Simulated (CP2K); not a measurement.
# InClOF (SMILES [O][In]([F])[Cl]): GFN2-xTB

What is the vertical electron affinity of InClOF at GFN2-xTB? Input form: an ASE script.

Program for the calculation: CP2K 2026.2.

1 further run of the same task is left out (it didn't finish).

## (1) The structure to begin with

InClOF: 4 atoms, total charge 0, spin state doublet. SMILES: `[O][In]([F])[Cl]`. The shape comes from GFN2-xTB, which is rough for such elements, and wasn't checked as a minimum.

Bond lengths: O1–In2 1.888 Å, In2–F3 1.983 Å, In2–Cl4 2.315 Å. Angles: O1–In2–F3 123.0°, O1–In2–Cl4 118.9°, F3–In2–Cl4 118.1°.

## (2) Energy and gradient at GFN2-xTB

molecule.xyz

```xyz
4

O      1.344140     0.186760     1.425300
In     0.063650    -0.079410     0.063220
F     -0.455170    -1.876020    -0.596780
Cl    -0.952620     1.768670    -0.891730
```

run.py

```python
import numpy as np
from ase.io import read
from ase.calculators.cp2k import CP2K

atoms = read("molecule.xyz")
atoms.set_cell([12.3, 13.6, 12.3])
atoms.center()
template = """
&FORCE_EVAL
 METHOD Quickstep
 &DFT
  MULTIPLICITY 2
  SPIN_POLARIZED T
  &QS
   METHOD XTB
   EPS_DEFAULT 1.0E-10
   &XTB
    GFN_TYPE TBLITE
    &TBLITE
     METHOD GFN2
    &END TBLITE
    CHECK_ATOMIC_CHARGES F
   &END XTB
  &END QS
  &POISSON
   PERIODIC NONE
   POISSON_SOLVER ANALYTIC
  &END POISSON
  &SCF
   SCF_GUESS ATOMIC
   EPS_SCF 1.0E-06
   MAX_SCF 150
   ADDED_MOS 2
   &DIAGONALIZATION
    ALGORITHM STANDARD
   &END DIAGONALIZATION
   &MIXING
    METHOD DIRECT_P_MIXING
    ALPHA 0.4
   &END MIXING
   &SMEAR ON
    METHOD FERMI_DIRAC
    ELECTRONIC_TEMPERATURE [K] 300
   &END SMEAR
  &END SCF
  &PRINT
   &MOMENTS
    PERIODIC F
    REFERENCE COM
    MAX_MOMENT 1
   &END MOMENTS
   &MO ON
    ENERGIES T
    OCCUPATION_NUMBERS T
    NDIGITS 6
    &EACH
     QS_SCF 0
    &END EACH
    ADD_LAST NUMERIC
   &END MO
   &HIRSHFELD OFF
   &END HIRSHFELD
  &END PRINT
 &END DFT
 &SUBSYS
 &END SUBSYS
&END FORCE_EVAL
"""
cp2k = CP2K(command="cp2k.psmp -s", label="mol", inp=template, basis_set=None, basis_set_file=None, potential_file=None, pseudo_potential=None, xc=None, cutoff=None, max_scf=None, charge=None, uks=False,
            force_eval_method=None, print_level="LOW", poisson_solver=None, stress_tensor=False)
atoms.calc = cp2k
print("E / eV:", round(atoms.get_potential_energy(), 6))
forces = atoms.get_forces()
print(np.array2string(forces, precision=5, suppress_small=True))
print("largest force / (eV/A): %.4f" % np.linalg.norm(forces, axis=1).max())
```

The run is started by

```bash
$ OMP_NUM_THREADS=1 python run.py
```

Log:

```text
E / eV: -395.449952
[[ 0.21844  0.0395   0.23271]
 [-0.35268 -0.00109 -0.37303]
 [ 0.05133  0.0593   0.05852]
 [ 0.0829  -0.09771  0.0818 ]]
largest force / (eV/A): 0.5134
```

mol.out, cut to the lines that bear on the results:

```text
CP2K| version string:                                       CP2K version 2026.2
[...]
 GLOBAL| Method name                                                        CP2K
[...]
 GLOBAL| Run type                                                   ENERGY_FORCE
[...]
 *** WARNING in qs_kind_types.F:2330 :: Information provided in the input ***
 *** file regarding BASIS for KIND <O> will be ignored!                   ***
 *** WARNING in qs_kind_types.F:2330 :: Information provided in the input ***
 *** file regarding BASIS for KIND <In> will be ignored!                  ***
 *** WARNING in qs_kind_types.F:2330 :: Information provided in the input ***
 *** file regarding BASIS for KIND <F> will be ignored!                   ***
 *** WARNING in qs_kind_types.F:2330 :: Information provided in the input ***
 *** file regarding BASIS for KIND <Cl> will be ignored!                  ***
[...]
                             - Atoms:                                          4
[...]
                             - Spherical basis functions:                     26
[...]
 Number of electrons:                                                         12
[...]
  *** SCF run converged in    63 steps ***
[...]
  Fermi energy:                                                -0.48681630216268
[...]
 TB_DIPOLE| Moment [Debye]         -1.09962946       2.35643155      -1.00603464
 TB_DIPOLE| Derivative [a.u.]       0.00000000       0.00000000       0.00000000
[...]
 ENERGY| Total FORCE_EVAL ( QS ) energy [hartree]            -14.532518969363768
[...]
```

Run time: 0.82 s. Hardware: 1 thread of Arm Neoverse V2, shared host.

## (3) The singlet anion

molecule.xyz is that of step 2.

job.py

```python
import numpy as np
from ase.io import read
from ase.calculators.cp2k import CP2K

atoms = read("molecule.xyz")
atoms.set_cell([12.3, 13.6, 12.3])
atoms.center()
template = """
&FORCE_EVAL
  METHOD QUICKSTEP
  &DFT
    CHARGE -1
    MULTIPLICITY 1
    &QS
      METHOD XTB
      EPS_DEFAULT 1.0E-10
      &XTB
        GFN_TYPE TBLITE
        &TBLITE
          METHOD GFN2
        &END TBLITE
        CHECK_ATOMIC_CHARGES F
      &END XTB
    &END QS
    &POISSON
      PERIODIC NONE
      POISSON_SOLVER ANALYTIC
    &END POISSON
    &SCF
      SCF_GUESS ATOMIC
      EPS_SCF 1.0E-06
      MAX_SCF 150
      ADDED_MOS 8
      &DIAGONALIZATION
        ALGORITHM STANDARD
      &END DIAGONALIZATION
      &MIXING
        METHOD DIRECT_P_MIXING
        ALPHA 0.4
      &END MIXING
    &END SCF
    &PRINT
      &MOMENTS
        PERIODIC F
        REFERENCE COM
        MAX_MOMENT 1
      &END MOMENTS
      &MO ON
        ENERGIES T
        OCCUPATION_NUMBERS T
        NDIGITS 6
        &EACH
          QS_SCF 0
        &END EACH
        ADD_LAST NUMERIC
      &END MO
      &HIRSHFELD OFF
      &END HIRSHFELD
    &END PRINT
  &END DFT
  &SUBSYS
  &END SUBSYS
&END FORCE_EVAL
"""
calc = CP2K(command="cp2k.psmp -s", label="job", inp=template, basis_set=None, basis_set_file=None, potential_file=None, pseudo_potential=None, xc=None, cutoff=None, max_scf=None, charge=None, uks=False,
            force_eval_method=None, print_level="LOW", poisson_solver=None, stress_tensor=False)
atoms.calc = calc
e = atoms.get_potential_energy()
f = atoms.get_forces()
print(f"energy = {e:.6f} eV")
print("forces (eV/angstrom):")
for s, v in zip(atoms.get_chemical_symbols(), f):
    print(f"{s:2s} {v[0]:10.5f} {v[1]:10.5f} {v[2]:10.5f}")
```

The run is started by

```bash
$ OMP_NUM_THREADS=1 python job.py
```

Log:

```text
energy = -405.146445 eV
forces (eV/angstrom):
O    -0.52902   -0.14970   -0.56417
In    1.21352    0.29008    1.29275
F    -0.31105   -0.44847   -0.35518
Cl   -0.37344    0.30808   -0.37340
```

job.out, cut to the lines that bear on the results:

```text
CP2K| version string:                                       CP2K version 2026.2
[...]
 GLOBAL| Method name                                                        CP2K
[...]
 GLOBAL| Run type                                                   ENERGY_FORCE
[...]
 *** WARNING in qs_kind_types.F:2330 :: Information provided in the input ***
 *** file regarding BASIS for KIND <O> will be ignored!                   ***
 *** WARNING in qs_kind_types.F:2330 :: Information provided in the input ***
 *** file regarding BASIS for KIND <In> will be ignored!                  ***
 *** WARNING in qs_kind_types.F:2330 :: Information provided in the input ***
 *** file regarding BASIS for KIND <F> will be ignored!                   ***
 *** WARNING in qs_kind_types.F:2330 :: Information provided in the input ***
 *** file regarding BASIS for KIND <Cl> will be ignored!                  ***
[...]
                             - Atoms:                                          4
[...]
                             - Spherical basis functions:                     26
[...]
 Number of electrons:                                                         24
[...]
  *** SCF run converged in    25 steps ***
[...]
  Fermi energy:                                                -0.16999863578295
[...]
 TB_DIPOLE| Moment [Debye]         -1.53554314       0.92661982      -1.55062777
 TB_DIPOLE| Derivative [a.u.]       0.00000000       0.00000000       0.00000000
[...]
 ENERGY| Total FORCE_EVAL ( QS ) energy [hartree]            -14.888858533980640
[...]
```

Run time: 0.7 s. Hardware: 1 thread of Arm Neoverse V2, shared host.

## (4) Results

Level: GFN2-xTB.

```
                                                 quantity         value
                             doublet InClOF: total energy  -14.53252 Eh
doublet InClOF: dipole moment (from atomic charges alone)        2.79 D
       doublet InClOF: HOMO energy (highest over α and β)     -13.39 eV
        doublet InClOF: LUMO energy (lowest over α and β)     -13.11 eV
                              singlet anion: total energy  -14.88886 Eh
                               singlet anion: HOMO energy      -6.23 eV
                               singlet anion: LUMO energy      -3.73 eV
                             singlet anion: HOMO–LUMO gap       2.50 eV
        vertical electron affinity (to the singlet anion)      9.696 eV
```

**Reading.** At fixed nuclei the extra electron is bound by 9.70 eV (224 kcal/mol). A minimal valence basis can't be trusted even for the sign of an electron affinity. xTB total energies overstate such differences by several eV unless an empirical shift is taken off; none is applied here. The dipole (doublet InClOF) comes from point charges on the atoms alone, without atomic dipoles, so it is partial.
